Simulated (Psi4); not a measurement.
# AlGeH4Cl (SMILES [Cl][AlH][GeH3]) at CCSD(T)/def2-SVP

What is the vertical singlet–triplet gap of AlGeH4Cl at CCSD(T)/def2-SVP? 

The results are computed with Psi4 1.11.

## 1. The structure to begin with

AlGeH4Cl: 7 atoms, total charge 0, spin state singlet. As SMILES, `[Cl][AlH][GeH3]`. The shape is that of a PBE0-D4/def2-TZVP optimisation.

Bond lengths: Cl1–Al2 2.102 Å, Al2–Ge3 2.467 Å, Al2–H4 1.580 Å, Ge3–H5 1.540 Å, Ge3–H6 1.540 Å, Ge3–H7 1.540 Å. Angles: Cl1–Al2–Ge3 116.8°, Cl1–Al2–H4 116.5°, Ge3–Al2–H4 126.7°, Al2–Ge3–H5 111.0°, Al2–Ge3–H6 111.0°, Al2–Ge3–H7 112.3°, H5–Ge3–H6 107.2°, H5–Ge3–H7 107.6°, H6–Ge3–H7 107.6°.

## 2. A single-point energy at CCSD(T)/def2-SVP

job.dat reads:

```
memory 2.2 GB

molecule mol {
  0 1
  Cl
  Al 1 r2
  Ge 2 r3 1 a3
  H 2 r4 1 a4 3 d4
  H 3 r5 2 a5 4 d5
  H 3 r6 5 a6 2 d6
  H 3 r7 6 a7 5 d7

  r2 = 2.10235
  r3 = 2.467448
  a3 = 116.81684
  r4 = 1.57978
  a4 = 116.47063
  d4 = -179.98333
  r5 = 1.539805
  a5 = 110.96145
  d5 = 120.14958
  r6 = 1.539731
  a6 = 107.15321
  d6 = -121.30659
  r7 = 1.539797
  a7 = 107.61051
  d7 = 115.45923
  symmetry c1
  no_reorient
  no_com
}

set globals {
  puream true
  e_convergence 1e-09
  d_convergence 1e-08
  scf_type pk
  num_frozen_docc 19
}

energy('ccsd(t)/def2-SVP')
print_variables()
```

The run is started by

```sh
$ psi4 -n 1 job.dat job.out
```

job.out, cut to the lines that bear on the results:

```text
[...]
  Running in c1 symmetry.
[...]
  Nuclear repulsion =  276.638634819285130
[...]
  Multiplicity = 1
[...]
  Nalpha       = 33
  Nbeta        = 33
[...]
    Number of basis functions: 88
[...]
   @RHF iter   1: -2777.46837159153256   -3.17729e+00   2.42828e-02 DIIS/ADIIS
[...]
   @RHF iter  11: -2778.69438535505060   -1.81899e-12   4.26980e-09 DIIS
[...]
    Orbital Energies [Eh]
    ---------------------
    Doubly Occupied:
       1A   -405.192723     2A   -104.777121     3A    -58.496314
       4A    -52.121314     5A    -46.222426     6A    -46.222221
       7A    -46.222195     8A    -10.541142     9A     -8.015328
      10A     -8.013571    11A     -8.013326    12A     -7.176793
      13A     -5.154692    14A     -5.154591    15A     -5.154370
      16A     -4.930470    17A     -3.248773    18A     -3.247050
      19A     -3.245196    20A     -1.628295    21A     -1.628237
      22A     -1.626159    23A     -1.624590    24A     -1.624558
      25A     -1.072989    26A     -0.729684    27A     -0.571820
      28A     -0.490860    29A     -0.474373    30A     -0.467394
      31A     -0.464652    32A     -0.464464    33A     -0.379692
[...]
  @RHF Final Energy: -2778.69438535505060
   => Energetics <=
    Nuclear Repulsion Energy =            276.6386348192851301
    One-Electron Energy =               -4421.8712747210192902
    Two-Electron Energy =                1366.5382545466829924
    Total Energy =                      -2778.6943853550510539
[...]
 Multipole Moments:
 ------------------------------------------------------------------------------------
     Multipole            Electronic (a.u.)      Nuclear  (a.u.)        Total (a.u.)
 ------------------------------------------------------------------------------------
 L = 1.  Multiply by 2.5417464519 to convert [e a0] to [Debye]
 Dipole X            :          0.0017270           -0.0013303            0.0003967
 Dipole Y            :         -5.2281304            5.3002252            0.0720949
 Dipole Z            :          3.8068959           -3.3100416            0.4968543
 Magnitude           :                                                    0.5020578
[...]
      * MP2 total energy                      = -2779.124179303649726
[...]
      * CCSD total energy                     = -2779.159510855156896
[...]
      * CCSD(T) total energy                  = -2779.170886715559391
[...]
```

Wall time 35 s (1 thread of AMD EPYC 7R43 (Zen 3), shared host); peak memory 0.51 GiB.

## 3. The triplet

input.json reads:

```json
{
 "schema_name": "qcschema_input",
 "schema_version": 1,
 "molecule": {
  "schema_name": "qcschema_molecule",
  "schema_version": 2,
  "symbols": ["Cl", "Al", "Ge", "H", "H", "H", "H"],
  "geometry": [-4.7229925, -2.88598974, -0.23980625, -0.80388949, -2.48442294, 0.27306543, 0.94694176, 1.81375913, -0.17631145, 0.71715106, -4.97375916, 0.90706854, 0.42651119, 2.87710802, -2.83440021, -0.27212056, 3.64036841, 1.73250091, 3.82423876, 1.88462386, 0.25152255],
  "molecular_charge": 0,
  "molecular_multiplicity": 3,
  "fix_symmetry": "c1",
  "fix_com": true,
  "fix_orientation": true
 },
 "driver": "energy",
 "model": {
  "method": "ccsd(t)",
  "basis": "def2-SVP"
 },
 "keywords": {
  "reference": "uhf",
  "puream": true,
  "e_convergence": 1e-09,
  "d_convergence": 1e-08,
  "scf_type": "pk",
  "num_frozen_docc": 19,
  "maxiter": 100
 }
}
```

The run is started by

```sh
$ psi4 --qcschema input.json -n 1 --memory 2200MB
```

stdout, cut to the lines that bear on the results:

```text
[...]
  Running in c1 symmetry.
[...]
  Nuclear repulsion =  276.638620393276597
[...]
  Multiplicity = 3
[...]
  Nalpha       = 34
  Nbeta        = 32
[...]
    Number of basis functions: 88
[...]
   @UHF iter   1: -2777.20079294513062   -2.90971e+00   2.44507e-02 ADIIS/DIIS
[...]
   @UHF iter  19: -2778.54182201423555   -6.82121e-12   6.77565e-09 DIIS
[...]
   @S^2 Observed:                2.007156981E+00
[...]
  @UHF Final Energy: -2778.54182201423555
   => Energetics <=
    Nuclear Repulsion Energy =            276.6386203932765966
    One-Electron Energy =               -4419.7165561301699199
    Two-Electron Energy =                1364.5361137226580013
    Total Energy =                      -2778.5418220142355494
  UHF NO Occupations:
  HONO-2 :   32  A 1.9981961
  HONO-1 :   33  A 1.0000000
[...]
 Multipole Moments:
 ------------------------------------------------------------------------------------
     Multipole            Electronic (a.u.)      Nuclear  (a.u.)        Total (a.u.)
 ------------------------------------------------------------------------------------
 L = 1.  Multiply by 2.5417464519 to convert [e a0] to [Debye]
 Dipole X            :         56.8052252          -55.7435191            1.0617061
 Dipole Y            :         21.1744129          -19.8906905            1.2837224
 Dipole Z            :          6.0565513           -6.1121303           -0.0555790
 Magnitude           :                                                    1.6668090
[...]
      * MP2 total energy                      = -2778.960333674811864
[...]
      * CCSD total energy                     = -2778.999405345412015
[...]
      * CCSD(T) total energy                     = -2779.011825674567262
[...]
```

The result, in JSON:

```text
{
 "driver": "energy",
 "model": {
  "method": "ccsd(t)",
  "basis": "def2-SVP"
 },
 "success": true,
 "return_result": -2779.0118256745673,
 "properties": {
  "calcinfo_nbasis": 88,
  "calcinfo_nmo": 88,
  "calcinfo_nalpha": 34,
  "calcinfo_nbeta": 32,
  "calcinfo_natom": 7,
  "nuclear_repulsion_energy": 276.6386203932766,
  "return_energy": -2779.0118256745673,
  "scf_one_electron_energy": -4419.71655613017,
  "scf_two_electron_energy": 1364.536113722658,
  "scf_dipole_moment": [1.0617061301542847, 1.2837224156001135, -0.05557895225935461],
  "scf_total_energy": -2778.5418220142355,
  "scf_iterations": 19,
  "mp2_same_spin_correlation_energy": -0.11095944683807982,
  "mp2_opposite_spin_correlation_energy": -0.30755221372426395,
  "mp2_singles_energy": -2.9860011865929557e-27,
  "mp2_doubles_energy": -0.4185116605623438,
  "mp2_correlation_energy": -0.4185116605623438,
  "mp2_total_energy": -2778.960333674812,
  "ccsd_same_spin_correlation_energy": -0.10619206708176973,
  "ccsd_opposite_spin_correlation_energy": -0.3513912640805585,
  "ccsd_singles_energy": -2.8532297727162864e-16,
  "ccsd_doubles_energy": -0.4575833311623282,
  "ccsd_correlation_energy": -0.4575833311623285,
  "ccsd_total_energy": -2778.999405345412,
  "ccsd_iterations": 24,
  "ccsd_prt_pr_correlation_energy": -0.47000366031746765,
  "ccsd_prt_pr_total_energy": -2779.0118256745673
 }
}
```

Wall time 2.3 min (1 thread of AMD EPYC 7R43 (Zen 3), shared host); peak memory 0.49 GiB.

## 4. Summary of results

At CCSD(T)/def2-SVP, 19 core orbitals frozen:

| quantity | value |
| --- | --- |
| singlet: total energy | -2779.17089 Eh |
| singlet: HOMO energy (Hartree–Fock orbitals) | -10.33 eV |
| singlet: LUMO energy (Hartree–Fock orbitals) | 0.87 eV |
| singlet: HOMO–LUMO gap (Hartree–Fock orbitals) | 11.21 eV |
| singlet: correlation energy (19 core orbitals frozen) | -476.5 mEh |
| singlet: (T) correction | -11.38 mEh |
| singlet: T1 diagnostic | 0.011 |
| triplet: total energy | -2779.01183 Eh |
| triplet: HOMO energy (Hartree–Fock orbitals) (highest over α and β) | -5.89 eV |
| triplet: LUMO energy (Hartree–Fock orbitals) (lowest over α and β) | -2.61 eV |
| triplet: correlation energy (19 core orbitals frozen) | -470.0 mEh |
| triplet: (T) correction | -12.42 mEh |
| triplet: ⟨S²⟩ of the reference determinant | 2.007 |
| triplet: T1 diagnostic | 0.033 |
| vertical energy of the triplet above the singlet | 4.328 eV |

At this shape the triplet lies 4.33 eV (100 kcal/mol) above the singlet. The triples (singlet) make up 2.4 % of the correlation energy. The triples (triplet) make up 2.6 % of the correlation energy.
